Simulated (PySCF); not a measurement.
# C₂H₆O₂Si₂: core binding energies at several levels of theory, part 2 of 4

PySCF 2.14.0. Atoms count from 0. Earlier steps stand in the parts before.

## Step 5: Core-electron binding energies: PBE0, X2C

The job: settings as JSON, then the geometry in Å.

```
{"job": {"kind": "xps", "xc": "PBE0"}, "charge": 0, "multiplicity": 1}
C      2.045832     1.233480    -1.470989
C      1.346405     0.317851    -1.078483
Si     0.300413    -1.070827    -0.483599
O      1.245499    -2.242247     0.187199
O     -0.751872    -0.459890     0.623827
Si    -1.839243     0.686683     1.120573
H      2.660124     2.043293    -1.823823
H     -0.429997    -1.710984    -1.597849
H      1.928285    -1.958212     0.801955
H     -1.255749     2.053293     0.973667
H     -3.087532     0.596363     0.305956
H     -2.163559     0.435075     2.553022
```

Method: delta-SCF UKS PBE0, pcX-2 on the ionised atom, pcseg-1 elsewhere, spin-free X2C.

What it wrote:

```text
ground state, core basis on atom 0 (C), 153 functions
  cycle   1  E = -809.82971504  |g| = 9.09e-01
  cycle   2  E = -809.60927589  |g| = 1.40e+00
  cycle   3  E = -809.98413761  |g| = 1.32e-01
  cycle   4  E = -809.98758762  |g| = 6.14e-02
  cycle   5  E = -809.98821787  |g| = 3.36e-02
  cycle   6  E = -809.98849241  |g| = 6.15e-03
  cycle   7  E = -809.98850120  |g| = 2.40e-03
  cycle   8  E = -809.98850413  |g| = 2.71e-04
  E(ground) = -809.98851115 Eh
hole in C 1s of atom 0
  cycle   1  E = -798.74650599  |g| = 1.51e+00
  cycle   2  E = -795.84132061  |g| = 2.36e+00
  cycle   3  E = -799.06303219  |g| = 6.58e-01
  cycle   4  E = -799.18913754  |g| = 5.54e-01
  cycle   5  E = -799.30782945  |g| = 1.16e-01
  cycle   6  E = -799.31248049  |g| = 5.40e-02
  cycle   7  E = -799.31379862  |g| = 1.66e-02
  cycle   8  E = -799.31401415  |g| = 7.35e-03
  cycle   9  E = -799.31409124  |g| = 5.47e-03
  cycle  10  E = -799.31416142  |g| = 2.87e-03
  cycle  11  E = -799.31419698  |g| = 7.72e-04
  cycle  12  E = -799.31419839  |g| = 1.63e-04
  E(ion) = -799.31421737 Eh   <S^2> = 0.8078   hole on atom = 1.000   binding energy = 290.462 eV
ground state, core basis on atom 1 (C), 153 functions
  cycle   1  E = -809.98970287  |g| = 6.18e-02
  cycle   2  E = -809.98912514  |g| = 5.31e-02
  cycle   3  E = -809.98931076  |g| = 4.57e-02
  cycle   4  E = -809.98984642  |g| = 2.15e-03
  cycle   5  E = -809.98984704  |g| = 2.24e-04
  E(ground) = -809.98992221 Eh
hole in C 1s of atom 1
  cycle   1  E = -798.76675781  |g| = 1.51e+00
  cycle   2  E = -797.93158967  |g| = 1.87e+00
  cycle   3  E = -799.16200940  |g| = 6.13e-01
  cycle   4  E = -799.28902983  |g| = 2.75e-01
  cycle   5  E = -799.32758570  |g| = 3.78e-02
  cycle   6  E = -799.32849627  |g| = 2.08e-02
  cycle   7  E = -799.32875700  |g| = 8.58e-03
  cycle   8  E = -799.32895966  |g| = 5.00e-03
  cycle   9  E = -799.32909530  |g| = 3.06e-03
  cycle  10  E = -799.32910596  |g| = 1.47e-03
  cycle  11  E = -799.32910765  |g| = 3.28e-04
  E(ion) = -799.32915885 Eh   <S^2> = 0.8077   hole on atom = 1.000   binding energy = 290.094 eV
ground state, core basis on atom 2 (Si), 164 functions
  cycle   1  E = -810.06876445  |g| = 2.13e-01
  cycle   2  E = -810.06897607  |g| = 4.37e-02
  cycle   3  E = -810.06911427  |g| = 2.80e-02
  cycle   4  E = -810.06925937  |g| = 5.66e-03
  cycle   5  E = -810.06926463  |g| = 1.18e-03
  cycle   6  E = -810.06926469  |g| = 1.53e-04
  E(ground) = -810.06917935 Eh
hole in Si 1s of atom 2
  cycle   1  E = -741.16255013  |g| = 4.38e+00
  cycle   2  E = -741.37309679  |g| = 2.00e+00
  cycle   3  E = -741.65280924  |g| = 1.05e+00
  cycle   4  E = -742.08362689  |g| = 5.23e-01
  cycle   5  E = -742.21382689  |g| = 1.48e-01
  cycle   6  E = -742.22405052  |g| = 3.98e-02
  cycle   7  E = -742.22459442  |g| = 1.33e-02
  cycle   8  E = -742.22467640  |g| = 2.47e-03
  cycle   9  E = -742.22467924  |g| = 5.07e-04
  cycle  10  E = -742.22467955  |g| = 2.99e-04
  E(ion) = -742.22463101 Eh   <S^2> = 0.7516   hole on atom = 1.000   binding energy = 1846.144 eV
hole in Si 2p of atom 2
  cycle   1  E = -805.78133370  |g| = 1.23e+00
  cycle   2  E = -805.65156846  |g| = 1.09e+00
  cycle   3  E = -805.95067683  |g| = 5.42e-01
  cycle   4  E = -806.08911515  |g| = 1.59e-01
  cycle   5  E = -806.10045162  |g| = 5.14e-02
  cycle   6  E = -806.10157907  |g| = 1.72e-02
  cycle   7  E = -806.10169887  |g| = 3.59e-03
  cycle   8  E = -806.10170495  |g| = 7.18e-04
  cycle   9  E = -806.10170587  |g| = 2.71e-04
  E(ion) = -806.10164612 Eh   <S^2> = 0.7523   hole on atom = 1.003   binding energy = 107.962 eV
  2p3/2 = 107.787 eV   2p1/2 = 108.406 eV
ground state, core basis on atom 3 (O), 153 functions
  cycle   1  E = -810.01709501  |g| = 9.17e-02
  cycle   2  E = -810.01697362  |g| = 3.85e-02
  cycle   3  E = -810.01687243  |g| = 4.44e-02
  cycle   4  E = -810.01723141  |g| = 6.52e-03
  cycle   5  E = -810.01724143  |g| = 1.67e-03
  cycle   6  E = -810.01724347  |g| = 2.41e-04
  E(ground) = -810.01727857 Eh
hole in O 1s of atom 3
  cycle   1  E = -789.43614112  |g| = 2.23e+00
  cycle   2  E = -789.25632665  |g| = 2.00e+00
  cycle   3  E = -790.20376315  |g| = 3.33e-01
  cycle   4  E = -790.19304272  |g| = 3.13e-01
  cycle   5  E = -790.24496142  |g| = 5.29e-02
  cycle   6  E = -790.24626759  |g| = 1.72e-02
  cycle   7  E = -790.24638886  |g| = 5.53e-03
  cycle   8  E = -790.24639988  |g| = 1.63e-03
  cycle   9  E = -790.24640210  |g| = 3.53e-04
  E(ion) = -790.24634260 Eh   <S^2> = 0.7577   hole on atom = 1.000   binding energy = 537.995 eV
ground state, core basis on atom 4 (O), 153 functions
  cycle   1  E = -810.01959708  |g| = 1.08e-01
  cycle   2  E = -810.01837624  |g| = 1.04e-01
  cycle   3  E = -810.02008322  |g| = 4.00e-02
  cycle   4  E = -810.02034468  |g| = 1.15e-02
  cycle   5  E = -810.02037622  |g| = 1.96e-03
  cycle   6  E = -810.02037816  |g| = 6.21e-04
  cycle   7  E = -810.02037730  |g| = 5.78e-05
  E(ground) = -810.02036522 Eh
hole in O 1s of atom 4
  cycle   1  E = -789.44404261  |g| = 2.24e+00
  cycle   2  E = -789.18989206  |g| = 2.06e+00
  cycle   3  E = -790.22942925  |g| = 3.57e-01
  cycle   4  E = -790.21716072  |g| = 3.45e-01
  cycle   5  E = -790.27704726  |g| = 5.42e-02
  cycle   6  E = -790.27822019  |g| = 2.36e-02
  cycle   7  E = -790.27843472  |g| = 4.32e-03
  cycle   8  E = -790.27844422  |g| = 1.34e-03
  cycle   9  E = -790.27844444  |g| = 2.50e-04
  E(ion) = -790.27841546 Eh   <S^2> = 0.7578   hole on atom = 1.000   binding energy = 537.206 eV
ground state, core basis on atom 5 (Si), 164 functions
  cycle   1  E = -810.05655984  |g| = 2.23e-01
  cycle   2  E = -810.05499912  |g| = 1.25e-01
  cycle   3  E = -810.05570838  |g| = 1.05e-01
  cycle   4  E = -810.05774783  |g| = 8.35e-03
  cycle   5  E = -810.05775858  |g| = 1.73e-03
  cycle   6  E = -810.05775943  |g| = 3.20e-04
  E(ground) = -810.05792549 Eh
hole in Si 1s of atom 5
  cycle   1  E = -741.17584769  |g| = 4.38e+00
  cycle   2  E = -741.10880677  |g| = 2.07e+00
  cycle   3  E = -741.88946192  |g| = 7.51e-01
  cycle   4  E = -742.21638392  |g| = 2.18e-01
  cycle   5  E = -742.21393995  |g| = 2.34e-01
  cycle   6  E = -742.24051977  |g| = 3.30e-02
  cycle   7  E = -742.24097048  |g| = 1.70e-02
  cycle   8  E = -742.24108460  |g| = 3.00e-03
  cycle   9  E = -742.24109016  |g| = 7.88e-04
  cycle  10  E = -742.24108995  |g| = 1.94e-04
  E(ion) = -742.24124349 Eh   <S^2> = 0.7518   hole on atom = 1.000   binding energy = 1845.386 eV
hole in Si 2p of atom 5
  cycle   1  E = -805.78867792  |g| = 1.22e+00
  cycle   2  E = -805.85415212  |g| = 8.79e-01
  cycle   3  E = -806.08987360  |g| = 1.83e-01
  cycle   4  E = -806.10118478  |g| = 1.06e-01
  cycle   5  E = -806.10505570  |g| = 4.04e-02
  cycle   6  E = -806.10574255  |g| = 1.88e-02
  cycle   7  E = -806.10591600  |g| = 2.13e-03
  cycle   8  E = -806.10591716  |g| = 8.47e-04
  cycle   9  E = -806.10591705  |g| = 4.31e-04
  E(ion) = -806.10607031 Eh   <S^2> = 0.7520   hole on atom = 1.002   binding energy = 107.535 eV
  2p3/2 = 107.287 eV   2p1/2 = 107.905 eV
```

It took 72 s on 1 thread of Arm Neoverse V2, shared host; peak memory 0.7 GiB.

Binding energies by hole, beside the orbital energy of the ground state; the difference holds orbital relaxation and, for a density functional, its self-interaction error:

| hole | stands for | environment | ΔSCF (eV; 2p as the shell's mean) | −ε (eV) | ⟨S²⟩ |
| --- | --- | --- | --- | --- | --- |
| C1s on C0 | C0 | terminal alkyne carbon | 290.46 | 278.9 | 0.808 |
| C1s on C1 | C1 | alkyne carbon | 290.09 | 278.4 | 0.808 |
| Si1s on Si2 | Si2 | silicon bonded to C, 2 O, H | 1846.14 | 1808.0 | 0.752 |
| Si2p on Si2 | Si2 | silicon bonded to C, 2 O, H | 107.99 | 100.7 | 0.752 |
| O1s on O3 | O3 | oxygen bonded to Si, H | 537.99 | 523.2 | 0.758 |
| O1s on O4 | O4 | oxygen bonded to 2 Si | 537.21 | 523.1 | 0.758 |
| Si1s on Si5 | Si5 | silicon bonded to O, 3 H | 1845.39 | 1807.3 | 0.752 |
| Si2p on Si5 | Si5 | silicon bonded to O, 3 H | 107.49 | 100.1 | 0.752 |

With the spin-orbit splitting: Si2 2p3/2 107.79, 2p1/2 108.41 eV; Si5 2p3/2 107.29, 2p1/2 107.90 eV. The table gives each 2p level as the mean over the whole 2p shell (two parts 2p3/2, one part 2p1/2), which differs a little from the single hole in the log.

## Step 6: X-ray photoelectron lines: PBE, X2C

The job, as its differences from that of step 5:

```diff
@@ -1,2 +1,2 @@
-{"job": {"kind": "xps", "xc": "PBE0"}, "charge": 0, "multiplicity": 1}
+{"job": {"kind": "xps", "xc": "PBE"}, "charge": 0, "multiplicity": 1}
 C      2.045832     1.233480    -1.470989
```

With the program's defaults for keys left out, this is: delta-SCF UKS PBE, pcX-2 on the ionised atom, pcseg-1 elsewhere, spin-free X2C.

What it wrote:

```text
ground state, core basis on atom 0 (C), 153 functions
  cycle   1  E = -809.70151530  |g| = 1.09e+00
  cycle   2  E = -808.78311463  |g| = 2.35e+00
  cycle   3  E = -809.90516678  |g| = 3.14e-01
  cycle   4  E = -809.92271119  |g| = 2.03e-01
  cycle   5  E = -809.92877841  |g| = 1.33e-01
  cycle   6  E = -809.93325739  |g| = 1.98e-02
  cycle   7  E = -809.93333775  |g| = 1.04e-02
  cycle   8  E = -809.93335629  |g| = 1.49e-03
  cycle   9  E = -809.93335831  |g| = 2.05e-04
  E(ground) = -809.93332054 Eh
hole in C 1s of atom 0
  cycle   1  E = -798.70783847  |g| = 1.52e+00
  cycle   2  E = -793.53475682  |g| = 2.75e+00
  cycle   3  E = -798.63430731  |g| = 1.03e+00
  cycle   4  E = -798.87150064  |g| = 9.20e-01
  cycle   5  E = -799.23211714  |g| = 3.15e-01
  cycle   6  E = -799.26050133  |g| = 1.92e-01
  cycle   7  E = -799.27647062  |g| = 4.12e-02
  cycle   8  E = -799.27702151  |g| = 2.91e-02
  cycle   9  E = -799.27736013  |g| = 7.11e-03
  cycle  10  E = -799.27739109  |g| = 1.75e-03
  cycle  11  E = -799.27739261  |g| = 6.93e-04
  cycle  12  E = -799.27739391  |g| = 2.33e-04
  E(ion) = -799.27736565 Eh   <S^2> = 0.7833   hole on atom = 1.000   binding energy = 289.963 eV
ground state, core basis on atom 1 (C), 153 functions
  cycle   1  E = -809.93427410  |g| = 7.72e-02
  cycle   2  E = -809.93197152  |g| = 9.85e-02
  cycle   3  E = -809.93260870  |g| = 8.46e-02
  cycle   4  E = -809.93446930  |g| = 1.05e-02
  cycle   5  E = -809.93449656  |g| = 1.48e-03
  cycle   6  E = -809.93449330  |g| = 2.98e-04
  E(ground) = -809.93454158 Eh
hole in C 1s of atom 1
  cycle   1  E = -798.72590340  |g| = 1.52e+00
  cycle   2  E = -792.69262550  |g| = 2.81e+00
  cycle   3  E = -797.64667362  |g| = 1.36e+00
  cycle   4  E = -799.25366073  |g| = 2.61e-01
  cycle   5  E = -799.23849848  |g| = 3.38e-01
  cycle   6  E = -799.28595364  |g| = 9.26e-02
  cycle   7  E = -799.28976579  |g| = 2.28e-02
  cycle   8  E = -799.28993334  |g| = 1.04e-02
  cycle   9  E = -799.28998430  |g| = 2.19e-03
  cycle  10  E = -799.28999045  |g| = 8.11e-04
  cycle  11  E = -799.28999110  |g| = 5.89e-04
  cycle  12  E = -799.28999183  |g| = 4.89e-04
  E(ion) = -799.29000566 Eh   <S^2> = 0.7833   hole on atom = 1.000   binding energy = 289.653 eV
ground state, core basis on atom 2 (Si), 164 functions
  cycle   1  E = -810.01326070  |g| = 2.73e-01
  cycle   2  E = -810.01321160  |g| = 6.92e-02
  cycle   3  E = -810.01313003  |g| = 6.10e-02
  cycle   4  E = -810.01361871  |g| = 3.66e-02
  cycle   5  E = -810.01394642  |g| = 7.41e-03
  cycle   6  E = -810.01395716  |g| = 2.45e-03
  cycle   7  E = -810.01395876  |g| = 3.32e-04
  E(ground) = -810.01380746 Eh
hole in Si 1s of atom 2
  cycle   1  E = -741.14341236  |g| = 4.42e+00
  cycle   2  E = -740.21785082  |g| = 2.70e+00
  cycle   3  E = -740.52470678  |g| = 1.68e+00
  cycle   4  E = -741.72817148  |g| = 9.39e-01
  cycle   5  E = -742.12874131  |g| = 4.08e-01
  cycle   6  E = -742.21290165  |g| = 9.62e-02
  cycle   7  E = -742.21559413  |g| = 5.81e-02
  cycle   8  E = -742.21693412  |g| = 1.38e-02
  cycle   9  E = -742.21703086  |g| = 4.27e-03
  cycle  10  E = -742.21703994  |g| = 1.71e-03
  cycle  11  E = -742.21704145  |g| = 8.07e-04
  cycle  12  E = -742.21704247  |g| = 1.69e-04
  E(ion) = -742.21695488 Eh   <S^2> = 0.7512   hole on atom = 1.000   binding energy = 1844.846 eV
hole in Si 2p of atom 2
  cycle   1  E = -805.73795991  |g| = 1.24e+00
  cycle   2  E = -804.99098491  |g| = 1.59e+00
  cycle   3  E = -805.64761413  |g| = 8.71e-01
  cycle   4  E = -805.99802176  |g| = 3.59e-01
  cycle   5  E = -806.05534097  |g| = 1.25e-01
  cycle   6  E = -806.06235186  |g| = 4.39e-02
  cycle   7  E = -806.06316482  |g| = 1.46e-02
  cycle   8  E = -806.06326218  |g| = 2.86e-03
  cycle   9  E = -806.06326676  |g| = 6.05e-04
  cycle  10  E = -806.06326578  |g| = 4.61e-04
  E(ion) = -806.06316591 Eh   <S^2> = 0.7515   hole on atom = 1.002   binding energy = 107.502 eV
  2p3/2 = 107.331 eV   2p1/2 = 107.958 eV
ground state, core basis on atom 3 (O), 153 functions
  cycle   1  E = -809.96127040  |g| = 1.15e-01
  cycle   2  E = -809.96066637  |g| = 6.53e-02
  cycle   3  E = -809.95958824  |g| = 9.57e-02
  cycle   4  E = -809.96131965  |g| = 2.72e-02
  cycle   5  E = -809.96149717  |g| = 5.17e-03
  cycle   6  E = -809.96150498  |g| = 9.07e-04
  cycle   7  E = -809.96150447  |g| = 4.02e-04
  E(ground) = -809.96151659 Eh
hole in O 1s of atom 3
  cycle   1  E = -789.38817230  |g| = 2.24e+00
  cycle   2  E = -786.66170292  |g| = 2.79e+00
  cycle   3  E = -789.85092089  |g| = 7.92e-01
  cycle   4  E = -789.84942531  |g| = 7.83e-01
  cycle   5  E = -790.12820622  |g| = 3.68e-01
  cycle   6  E = -790.19372553  |g| = 1.38e-01
  cycle   7  E = -790.20036398  |g| = 5.45e-02
  cycle   8  E = -790.20157914  |g| = 1.20e-02
  cycle   9  E = -790.20164562  |g| = 4.12e-03
  cycle  10  E = -790.20165679  |g| = 8.26e-04
  cycle  11  E = -790.20165845  |g| = 1.72e-04
  E(ion) = -790.20154688 Eh   <S^2> = 0.7563   hole on atom = 1.000   binding energy = 537.696 eV
ground state, core basis on atom 4 (O), 153 functions
  cycle   1  E = -809.96340530  |g| = 1.28e-01
  cycle   2  E = -809.95984225  |g| = 1.54e-01
  cycle   3  E = -809.96310512  |g| = 7.80e-02
  cycle   4  E = -809.96393956  |g| = 3.61e-02
  cycle   5  E = -809.96426590  |g| = 5.26e-03
  cycle   6  E = -809.96427194  |g| = 1.91e-03
  cycle   7  E = -809.96427357  |g| = 2.31e-04
  E(ground) = -809.96422640 Eh
hole in O 1s of atom 4
  cycle   1  E = -789.39624012  |g| = 2.26e+00
  cycle   2  E = -788.44606952  |g| = 2.52e+00
  cycle   3  E = -790.02057081  |g| = 6.73e-01
  cycle   4  E = -789.86183638  |g| = 8.02e-01
  cycle   5  E = -790.21772116  |g| = 1.74e-01
  cycle   6  E = -790.23041730  |g| = 8.39e-02
  cycle   7  E = -790.23289157  |g| = 2.76e-02
  cycle   8  E = -790.23326425  |g| = 6.75e-03
  cycle   9  E = -790.23328581  |g| = 1.25e-03
  cycle  10  E = -790.23328744  |g| = 2.90e-04
  E(ion) = -790.23321849 Eh   <S^2> = 0.7563   hole on atom = 1.000   binding energy = 536.908 eV
ground state, core basis on atom 5 (Si), 164 functions
  cycle   1  E = -810.00160887  |g| = 2.81e-01
  cycle   2  E = -809.99714821  |g| = 1.83e-01
  cycle   3  E = -809.99495717  |g| = 2.07e-01
  cycle   4  E = -810.00298950  |g| = 2.14e-02
  cycle   5  E = -810.00306848  |g| = 5.45e-03
  cycle   6  E = -810.00307310  |g| = 1.52e-03
  cycle   7  E = -810.00307241  |g| = 3.27e-04
  E(ground) = -810.00323590 Eh
hole in Si 1s of atom 5
  cycle   1  E = -741.15489058  |g| = 4.41e+00
  cycle   2  E = -738.30815149  |g| = 3.05e+00
  cycle   3  E = -723.76870198  |g| = 4.08e+00
  cycle   4  E = -741.96783865  |g| = 6.93e-01
  cycle   5  E = -741.86416939  |g| = 9.29e-01
  cycle   6  E = -742.19444213  |g| = 2.57e-01
  cycle   7  E = -742.21372602  |g| = 1.77e-01
  cycle   8  E = -742.22938819  |g| = 4.85e-02
  cycle   9  E = -742.23050950  |g| = 1.17e-02
  cycle  10  E = -742.23057511  |g| = 5.49e-03
  cycle  11  E = -742.23058767  |g| = 1.35e-03
  cycle  12  E = -742.23058821  |g| = 3.48e-04
  E(ion) = -742.23074408 Eh   <S^2> = 0.7514   hole on atom = 1.000   binding energy = 1844.183 eV
hole in Si 2p of atom 5
  cycle   1  E = -805.74312877  |g| = 1.23e+00
  cycle   2  E = -803.98336869  |g| = 1.68e+00
  cycle   3  E = -805.67236622  |g| = 7.83e-01
  cycle   4  E = -806.01908276  |g| = 2.86e-01
  cycle   5  E = -806.02708339  |g| = 2.84e-01
  cycle   6  E = -806.05565580  |g| = 1.30e-01
  cycle   7  E = -806.06393669  |g| = 3.04e-02
  cycle   8  E = -806.06436674  |g| = 8.21e-03
  cycle   9  E = -806.06440662  |g| = 1.93e-03
  cycle  10  E = -806.06440898  |g| = 6.12e-04
  cycle  11  E = -806.06440927  |g| = 3.08e-04
  E(ion) = -806.06456436 Eh   <S^2> = 0.7514   hole on atom = 1.002   binding energy = 107.177 eV
  2p3/2 = 106.916 eV   2p1/2 = 107.542 eV
```

It took 34 s on 1 thread of Arm Neoverse V2, shared host; peak memory 0.61 GiB.

Binding energies by hole, beside the orbital energy of the ground state; the difference holds orbital relaxation and, for a density functional, its self-interaction error:

| hole | stands for | environment | ΔSCF (eV; 2p as the shell's mean) | −ε (eV) | ⟨S²⟩ |
| --- | --- | --- | --- | --- | --- |
| C1s on C0 | C0 | terminal alkyne carbon | 289.96 | 269.6 | 0.783 |
| C1s on C1 | C1 | alkyne carbon | 289.65 | 269.1 | 0.783 |
| Si1s on Si2 | Si2 | silicon bonded to C, 2 O, H | 1844.85 | 1784.7 | 0.751 |
| Si2p on Si2 | Si2 | silicon bonded to C, 2 O, H | 107.54 | 95.1 | 0.751 |
| O1s on O3 | O3 | oxygen bonded to Si, H | 537.70 | 510.8 | 0.756 |
| O1s on O4 | O4 | oxygen bonded to 2 Si | 536.91 | 510.7 | 0.756 |
| Si1s on Si5 | Si5 | silicon bonded to O, 3 H | 1844.18 | 1784.1 | 0.751 |
| Si2p on Si5 | Si5 | silicon bonded to O, 3 H | 107.12 | 94.6 | 0.751 |

With the spin-orbit splitting: Si2 2p3/2 107.33, 2p1/2 107.96 eV; Si5 2p3/2 106.92, 2p1/2 107.54 eV. The table gives each 2p level as the mean over the whole 2p shell (two parts 2p3/2, one part 2p1/2), which differs a little from the single hole in the log.

(Continued in part 3 of 4.)
